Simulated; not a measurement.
# TaZnSbS2: a trial structure relaxed, part 3 of 3

The task: take a trial cell of TaZnSbS2 to zero force and stress.

DFT PBE, scalar-relativistic, plane waves, PAW. The steps go on from the part before.

## Step 6: Changing settings: mp_grid.shift [0.5, 0.5, 0.5]

input.yaml reads:

```yaml
crystal:
  lattice:
    - [4.5478944771, 0.0, 0.0]
    - [0.0, 4.5478944771, 0.0]
    - [0.0, 0.0, 5.160002097]
  atoms:
    - { symbol: Ta, position: [0.5, 0.5, 0.5], spin: 1.43 }
    - { symbol: Zn, position: [0.0, 0.0, 0.0] }
    - { symbol: Sb, position: [0.0, 0.0, 0.5] }
    - { symbol: S, position: [0.5, 0.0, 0.0] }
    - { symbol: S, position: [0.0, 0.5, 0.0] }
basis:
  ecutwfc: 420
kpoints:
  mp_grid: { grid: [8, 8, 8], shift: [0.5, 0.5, 0.5] }
hamiltonian:
  xc: pbe
scf:
  occupations: { method: gaussian, width: 0.1 }
output:
  forces: true
  eigenvalues: true
  stress: true
magnetization:
  spin_polarized: true
```

Started as:

```
> dft run input.yaml --threads 1 --pin off --max-ram 2048MiB --backend cpu --events-out ev --progress --plain --runs-dir out
```

Output:

```text
Warning: RAYON_NUM_THREADS=1 ignored (pool sized by the plan → 1); use --threads N
Engine: dft, x86_64-unknown-linux-gnu
Pseudopotentials: kind: paw
Pseudopotential: Ta, paw, valence charge 13, recommended cutoff 420 eV (normal), Ta.paw
Pseudopotential: Zn, paw, valence charge 12, recommended cutoff 420 eV (normal), Zn.paw
Pseudopotential: Sb, paw, valence charge 15, recommended cutoff 420 eV (normal), Sb.paw
Pseudopotential: S, paw, valence charge 6, recommended cutoff 420 eV (normal), S.paw
Functional definition: PBE
  parameter kappa = 0.804
  parameter beta = 0.06672455060314922
  exchange = pbe_x(kappa = kappa, mu = beta*pi^2/3)
  correlation = pbe_c(beta = beta)
Crystal: 5 atoms, lattice volume = 106.726 Å³
Basis set: ecut = 420 eV, 2105 PW (Γ), exchange–correlation on 64×64×72 points (8 copies of the dense FFT grid, shifted against one another)
Bands: 33, of which v1, the nominal top of the filled ones, is band 26 counted from 1 (25 counted from 0)
Symmetry: 16 space group operations
Space group: P4/mmm (ITA 123), of the structure as read, at distance tolerance 4.7e-5 Å
Magnetic group: BNS 123.339 (UNI 999), of the structure as read, at distance tolerance 4.7e-5 Å
k-points: 40 of 512
Non-local potential: Ta, projectors of the file, l = 0: 3, l = 1: 2, l = 2: 2, l = 3: 1
Non-local potential: Zn, projectors of the file, l = 0: 2, l = 1: 2, l = 2: 3, l = 3: 1
Non-local potential: Sb, projectors of the file, l = 0: 2, l = 1: 2, l = 2: 2, l = 3: 2
Non-local potential: S, projectors of the file, l = 0: 2, l = 1: 2, l = 2: 2
PAW form: soft (Blöchl's): semilocal exchange-correlation on the pseudo side does not see the compensation charge
PAW one-centre angular grid: Ta, 590 points (default); XC on 64 Gauss nodes
PAW one-centre angular grid: Zn, 590 points (default); XC on 64 Gauss nodes
PAW one-centre angular grid: Sb, 590 points (default); XC on 64 Gauss nodes
PAW one-centre angular grid: S, 110 points (default); XC on 64 Gauss nodes
Initial density: superposition of atomic densities (chi_scale 0.1, normalization cell, long waves kept (reshape's long-wave potential 0.01 eV rms))
Starting moments: Σ|m| = 1.43 μB on 1 of 5 sites
Initial wavefunctions: pseudopotential atomic-orbital guess
Functional: x = pbe(κ = 0.804, μ = 0.2195149727645171), c = pbe(β = 0.06672455060314922)
iter 1 solved again at ethr=2.68e-3 eV; its pass at ethr=3.10e-3 eV (dr2=1.39e0 eV) is discarded
SCF iter   1: F=—  HF=-21535.359455 eV  |F-HF|=—  |Δ(HF+E_count)|=         —  Δρ=1.47e-2 (↑1.47e-2 ↓1.21e-2)  dr2=1.39e0  dr2_m=1.56e-2  M=1.445 μB ∫|m|=1.761 μB  β_m=0.30  ethr=2.68e-3  ⟨swp⟩=1.0  Hψ=15450  notcnv=0
Mixer restart at iter 1: flushing history
preconditioner: auto → Kerker (q_TF=auto, 2.420 Å⁻¹)  [metal: Δε(μ)=0.003 eV  Ē_g=7.314 eV  σ=0.100 eV  W_gap=0.02  n_scr=26 (ndim 8)  ℏωp=21.0 eV  f_vac=0.000  D(μ)=5.60/eV (n_scr^D=48)]
spin=Collinear: Kerker preconditioning applied to the charge; magnetization (m = ρ↑ − ρ↓) channel mixes plain (no charge-response kernel on spin).
SCF iter   2: F=—  HF=-21535.299108 eV  |F-HF|=—  |Δ(HF+E_count)|=   6.03e-2  Δρ=1.02e-2 (↑1.02e-2 ↓8.82e-3)  dr2=6.29e-1  dr2_m=9.37e-3  M=1.401 μB ∫|m|=1.817 μB  β_m=0.61  ethr=2.67e-3  ⟨swp⟩=1.1  Hψ=2644  notcnv=0
SCF iter   3: F=—  HF=-21535.224822 eV  |F-HF|=—  |Δ(HF+E_count)|=   7.43e-2  Δρ=3.63e-3 (↑3.10e-3 ↓3.63e-3)  dr2=6.10e-2  dr2_m=1.75e-3  M=1.281 μB ∫|m|=1.949 μB  β_m=0.66  ethr=1.21e-3  ⟨swp⟩=2.2  Hψ=3719  notcnv=0  defer=43
SCF iter   4: F=—  HF=-21535.233794 eV  |F-HF|=—  |Δ(HF+E_count)|=         —  Δρ=2.64e-3 (↑2.48e-3 ↓2.64e-3)  dr2=2.25e-2  dr2_m=1.32e-3  M=1.234 μB ∫|m|=2.010 μB  β_m=0.66  ethr=1.17e-4  ⟨swp⟩=2.0  Hψ=4280  notcnv=0  defer=67
Mixer restart at iter 4: flushing history
SCF iter   5: F=—  HF=-21535.235650 eV  |F-HF|=—  |Δ(HF+E_count)|=         —  Δρ=1.96e-3 (↑1.96e-3 ↓1.93e-3)  dr2=1.11e-2  dr2_m=8.40e-4  M=1.241 μB ∫|m|=2.063 μB  β_m=0.66  ethr=4.33e-5  ⟨swp⟩=2.0  Hψ=4348  notcnv=0  defer=44
Mixer restart at iter 5: flushing history
SCF iter   6: F=—  HF=-21535.236433 eV  |F-HF|=—  |Δ(HF+E_count)|=   7.84e-4  Δρ=1.83e-3 (↑1.83e-3 ↓1.81e-3)  dr2=7.11e-3  dr2_m=3.87e-4  M=1.241 μB ∫|m|=2.089 μB  β_m=0.52  ethr=2.14e-5  ⟨swp⟩=2.0  Hψ=4260  notcnv=0  defer=84
SCF iter   7: F=—  HF=-21535.233286 eV  |F-HF|=—  |Δ(HF+E_count)|=   3.15e-3  Δρ=8.39e-4 (↑8.39e-4 ↓6.83e-4)  dr2=1.19e-3  dr2_m=3.74e-4  M=1.249 μB ∫|m|=2.102 μB  β_m=0.76  ethr=1.37e-5  ⟨swp⟩=2.0  Hψ=4059  notcnv=0  defer=65
SCF iter   8: F=—  HF=-21535.234576 eV  |F-HF|=—  |Δ(HF+E_count)|=   1.29e-3  Δρ=3.46e-4 (↑3.46e-4 ↓1.56e-4)  dr2=2.83e-4  dr2_m=4.07e-5  M=1.264 μB ∫|m|=2.154 μB  β_m=0.88  ethr=2.30e-6  ⟨swp⟩=2.0  Hψ=4740  notcnv=0  defer=80
SCF iter   9: F=—  HF=-21535.234596 eV  |F-HF|=—  |Δ(HF+E_count)|=   2.06e-5  Δρ=1.36e-4 (↑1.36e-4 ↓6.62e-5)  dr2=6.86e-5  dr2_m=4.31e-6  M=1.262 μB ∫|m|=2.160 μB  β_m=0.94  ethr=5.45e-7  ⟨swp⟩=2.0  Hψ=4659  notcnv=0  defer=81
SCF iter  10: F=—  HF=-21535.234622 eV  |F-HF|=—  |Δ(HF+E_count)|=   2.54e-5  Δρ=7.01e-5 (↑7.01e-5 ↓3.05e-5)  dr2=2.40e-5  dr2_m=9.81e-7  M=1.262 μB ∫|m|=2.161 μB  β_m=0.97  ethr=1.32e-7  ⟨swp⟩=2.2  Hψ=3366  notcnv=0  defer=82
SCF iter  11: F=—  HF=-21535.234623 eV  |F-HF|=—  |Δ(HF+E_count)|=   1.08e-6  Δρ=1.60e-5 (↑1.60e-5 ↓8.02e-6)  dr2=9.51e-7  dr2_m=4.66e-8  M=1.262 μB ∫|m|=2.162 μB  β_m=0.99  ethr=4.62e-8  ⟨swp⟩=2.0  Hψ=3209  notcnv=0  defer=82
SCF iter  12: F=—  HF=-21535.234623 eV  |F-HF|=—  |Δ(HF+E_count)|=   3.17e-7  Δρ=6.38e-6 (↑6.38e-6 ↓3.26e-6)  dr2=2.26e-7  dr2_m=6.89e-9  M=1.262 μB ∫|m|=2.162 μB  β_m=0.99  ethr=1.83e-9  ⟨swp⟩=2.5  Hψ=4408  notcnv=0  defer=82
SCF iter  13: F=—  HF=-21535.234623 eV  |F-HF|=—  |Δ(HF+E_count)|=   1.47e-8  Δρ=1.77e-6 (↑1.77e-6 ↓1.71e-6)  dr2=3.08e-8  dr2_m=5.00e-10  M=1.262 μB ∫|m|=2.162 μB  β_m=1.00  ethr=4.35e-10  ⟨swp⟩=2.4  Hψ=3796  notcnv=0  defer=82
SCF iter  14: F=-21535.234623 eV  HF=-21535.234623 eV  |F-HF|=2.31e-8  |Δ(HF+E_count)|=   3.25e-9  Δρ=2.33e-6 (↑2.33e-6 ↓1.15e-6)  dr2=2.85e-8  dr2_m=7.98e-10  M=1.262 μB ∫|m|=2.162 μB  ethr=5.92e-11  ⟨swp⟩=6.5  Hψ=9085  notcnv=0
SCF 1 converged in 14 iterations: F = -21535.234623 eV  dr2 = 2.85e-8
SCF converged after 14 iterations
Magnetization: 1.2624 μB (26.6312 up, 25.3688 down)
Absolute magnetization: 2.1644 μB (∫|ρ↑−ρ↓|, with the PAW one-centre terms)
Spin contamination: 0.2272 ħ² per cell (⟨S²⟩ above its minimum at these occupations)
Per-site moments (μB) at R_I (Å): [(1.3128264159546068, 1.3265368977622813), (0.0025906676737086735, 0.938003235901875), (-0.0542148578736952, 1.06425043250625), (-0.12228307964976988, 0.938003235901875), (-0.12228307964976984, 0.938003235901875)]
Free energy (F): -21535.234623 eV
Harris-Foulkes:  -21535.234623 eV  (|F-HF|=2.31e-8)
Internal energy: -21535.208181 eV  (E = F + TS)
E sigma→0 (E₀):  -21535.221402 eV
Entropy (-TS):   -0.026442 eV (-5.288 meV/atom)
Fermi energy:    9.853290 eV
--- Per-component energies (eV) ---
  E_band       = -323.883115
  E_kinetic    = 911.036878
  E_local      = -4572.685440  (includes V_loc(G=0)·N_el)
  E_nonlocal   = 1044.276983
  E_hartree    = 1911.121773
  E_xc         = -685.052178
  E_vxc        = -522.937085  (∫ρ·V_xc dr)
  E_paw        = -15995.382531  (= ΣΔE_a)
  E_vpaw       = -1005.817972  (= ΣTr[D̂ρ^β])
  E_aug_tail   = -0.000190  (compensation charges beyond the density's cutoff)
  E_ewald      = -4148.523476
  E_smearing   = -0.026442  (= −TS)
  E_closure    = -0.000000  (closes the sum)
  Σ components = -21535.234623   (vs F -21535.234623, Δ=0.00e0)
--- Forces (eV/Å), atoms counted from 1 ---
  atom   1  Ta     0.00000000     0.00000000     0.00000000
  atom   2  Zn     0.00000000     0.00000000     0.00000000
  atom   3  Sb     0.00000000     0.00000000     0.00000000
  atom   4  S     -0.00000000    -0.00000000     0.00000000
  atom   5  S      0.00000000    -0.00000000     0.00000000
  max |Σ_I F_I| component: 4.95e-29 eV/Å
--- Stress (GPa, compression-positive) ---
        0.127963       0.000000       0.000000
        0.000000       0.127963       0.000000
        0.000000       0.000000      -0.290882
  P = ⅓ Tr σ = -0.0117 GPa (-0.117 kbar)
--- Band table (eV; the first three rows and the last of 80) ---
  k-point 0 ↑: bands = ["-59.7944", "-26.3866", "-26.2082", "-26.2081", "-19.0673", "-18.9944", "-18.9944", "-18.9149", "-18.9044", "-4.2221", "-2.2094", "0.1374", "2.2764", "2.2774", "2.3742", "2.9216", "2.9218", "4.5261", "4.8629", "4.9615", "7.9724", "8.3946", "8.5703", "8.8417", "9.0425", "9.0756", "9.4824", "9.5904", "9.7148", "10.0766", "10.2955", "10.7065", "13.1043"]
  k-point 1 ↑: bands = ["-59.7944", "-26.3867", "-26.2081", "-26.2081", "-19.0661", "-18.9943", "-18.9943", "-18.9149", "-18.9044", "-4.1677", "-2.2033", "0.0560", "2.2630", "2.2664", "2.3743", "2.4997", "2.9274", "4.5161", "5.0002", "5.5461", "7.4797", "8.3734", "8.5483", "8.8083", "9.0194", "9.4640", "9.5066", "9.5771", "9.7320", "10.0332", "10.2759", "10.7753", "13.8194"]
  k-point 2 ↑: bands = ["-59.7944", "-26.3869", "-26.2081", "-26.2080", "-19.0645", "-18.9943", "-18.9943", "-18.9149", "-18.9044", "-4.0855", "-2.1946", "-0.0823", "2.1180", "2.2512", "2.2555", "2.3746", "2.9352", "4.5992", "5.0556", "6.2396", "7.0921", "8.1585", "8.2970", "8.6495", "9.0727", "9.3470", "9.4642", "9.8945", "10.0650", "10.3719", "10.5991", "10.7520", "13.9515"]
  k-point 39 ↓: bands = ["-59.2380", "-25.5335", "-25.4709", "-25.4708", "-19.0713", "-19.0077", "-19.0076", "-18.9369", "-18.9255", "-2.9463", "-2.8523", "0.4702", "1.5461", "1.7003", "2.1050", "2.1129", "2.1386", "2.1667", "5.7311", "5.8185", "5.8704", "9.3847", "9.7912", "10.0678", "10.1201", "10.3458", "10.6910", "10.9905", "11.0230", "11.2656", "11.3037", "11.6792", "14.9699"]
```

Wall time 20 s (1 thread of Intel Xeon Platinum 8375C at 2.90GHz (Ice Lake), shared host); peak memory 0.59 GiB.

```
    run     ending  energy change  pressure (GPa)  gap (eV)  abs. moment (μB)  force (eV/Å)  cycles     time
 step 5  converged              0             0.0      0.00              2.18          0.00       -  2.6 min
variant  converged  -1.4 meV/atom             0.0      0.00              2.16          0.00      14     20 s
```

Changing the k-point mesh moves the energy by -1.4 meV/atom. Sampling errors of the energy have no fixed sign.

## Step 7: What came out

The summary covers parts 1 to 3. Changes of volume or cell count from the first structure of part 1.

| quantity | value |
| --- | --- |
| symmetry at the end (tolerance 0.05 Å) | space group P4/mmm (No. 123) |
| conventional cell | a = 4.548 Å, b = 4.548 Å, c = 5.160 Å, α = 90.00°, β = 90.00°, γ = 90.00° |
| volume | 21.35 Å³/atom |
| energy over the elements | +0.93 eV/atom |
| gap on the mesh | none (metal) |
| total moment | 1.28 μB/cell |

The space group P4/mmm (No. 123) is kept, and the volume per atom shrinks by 9.8 % from the first guess. The formation energy is positive, so the separate elements lie lower. No finished test with a distortion of lower symmetry is shown, so the end may be a saddle point. Spin-orbit coupling is left out for Sb, Ta. Other magnetic orders were not searched.
